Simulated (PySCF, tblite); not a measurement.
# C₃H₇Br₂FSi: geometry, infrared bands and NMR shifts

Aim: predict the infrared bands and NMR shifts of C₃H₇Br₂FSi (`FC[C@H](Br)[SiH2]CBr`).

Computed with tblite 0.8.0 and PySCF 2.14.0, with density-fitted response routines of our own, on a single molecule in the gas phase. Atoms count from 0, in the outputs and in this text.

## Step 1: The molecule as given

14 atoms, charge 0, multiplicity 1; geometry from: force field or distance geometry start.

Bonds of the start (Å): F0–C1 1.37, C1–C2 1.52, C2–Br3 1.97, C2–Si4 1.85, Si4–C5 1.83, C5–Br6 1.95, C1–H7 1.08, C1–H8 1.11, C2–H9 1.09, Si4–H10 1.50, Si4–H11 1.49, C5–H12 1.10, C5–H13 1.10.

## Step 2: Geometry optimisation with GFN2-xTB

Job settings and geometry (Å):

```
{"job": {"kind": "relax", "xc": "GFN2-xTB", "basis": "xTB"}, "charge": 0, "multiplicity": 1}
F     -0.777800     1.675600     0.973000
C     -1.596700     0.617700     0.697600
C     -1.029200    -0.143400    -0.486900
Br    -2.327000    -1.539400    -0.985500
Si     0.618000    -0.941400    -0.222900
C      1.954000     0.284200     0.059600
Br     2.227700     1.386600    -1.530200
H     -2.588000     1.011400     0.512800
H     -1.637900    -0.005700     1.613500
H     -1.007200     0.522900    -1.355200
H      0.968500    -1.805200    -1.392700
H      0.534000    -1.850300     0.948800
H      1.733700     0.978400     0.888800
H      2.927300    -0.192000     0.257300
```

Launch:

```sh
$ OMP_NUM_THREADS=1 python probes_run.py task.json out
```

This one command runs all jobs of the session in turn.

**Question.** This job is followed by: GFN2-xTB harmonic vibrations, gas phase; GIAO PBE0/pcSseg-1 NMR shielding, non-relativistic, gas phase. Predict these results of the whole session: strongest single infrared mode (GFN2-xTB); zero-point energy (GFN2-xTB); ¹³C shifts against TMS (PBE0/pcSseg-1); ¹H shifts against TMS (PBE0/pcSseg-1); ¹⁹F shifts against CFCl3 (PBE0/pcSseg-1); ⁷⁹Br shifts against HBr (PBE0/pcSseg-1); ²⁹Si shifts against TMS (PBE0/pcSseg-1); surface potential, least and greatest.

**Answer**, as computed:

```
                                 quantity                                         value
strongest single infrared mode (GFN2-xTB)                          779 cm⁻¹, 276 km/mol
             zero-point energy (GFN2-xTB)                                 57.1 kcal/mol
   ¹³C shifts against TMS (PBE0/pcSseg-1)                          89.1, 36.7, 24.0 ppm
    ¹H shifts against TMS (PBE0/pcSseg-1)  5.25, 4.66, 4.48, 4.38, 3.99, 3.05, 2.60 ppm
 ¹⁹F shifts against CFCl3 (PBE0/pcSseg-1)                                    -227.8 ppm
  ⁷⁹Br shifts against HBr (PBE0/pcSseg-1)                                  250, 186 ppm
  ²⁹Si shifts against TMS (PBE0/pcSseg-1)                                     -25.5 ppm
    surface potential, least and greatest                            -0.70 V and 1.23 V
```

**Reading.** The optimisation took 70 steps and gained 0.167 eV; among the close pairs (by a distance rule), Si4–C5 changed most, from 1.835 to 1.905 Å. All 36 modes are real, so the xTB geometry is a minimum. The strongest single mode, at 779 cm⁻¹, is spread over several atoms, Si4, H10, C5, H13 among them. GFN2-xTB is a fitted tight-binding method: band positions and strengths are rough. Its intensities can rank the bands wrongly. C2, C5 stand next to heavy halogen, whose spin-orbit shielding this run leaves out, so the computed shift lies too far downfield, most of all for carbon beside Br or I. At PBE0/pcSseg-1: The largest span, 1078 ppm, is at Br3, where the paramagnetic term is -749 ppm. At PBE0/pcSseg-1, counted by nearest atom on the grid, the HOMO lies on Br6 55 %; Br3 18 %, the LUMO on Br3 38 %; C2 25 %. Spin-orbit coupling is left out, which matters for shieldings and couplings at and beside the heavy atoms.

Wall time with 14 atoms in the input: PBE0/pcSseg-1 NMR shielding in PySCF, 35 s, on one thread of Intel Xeon 6975P-C. The hosts were shared with other jobs.
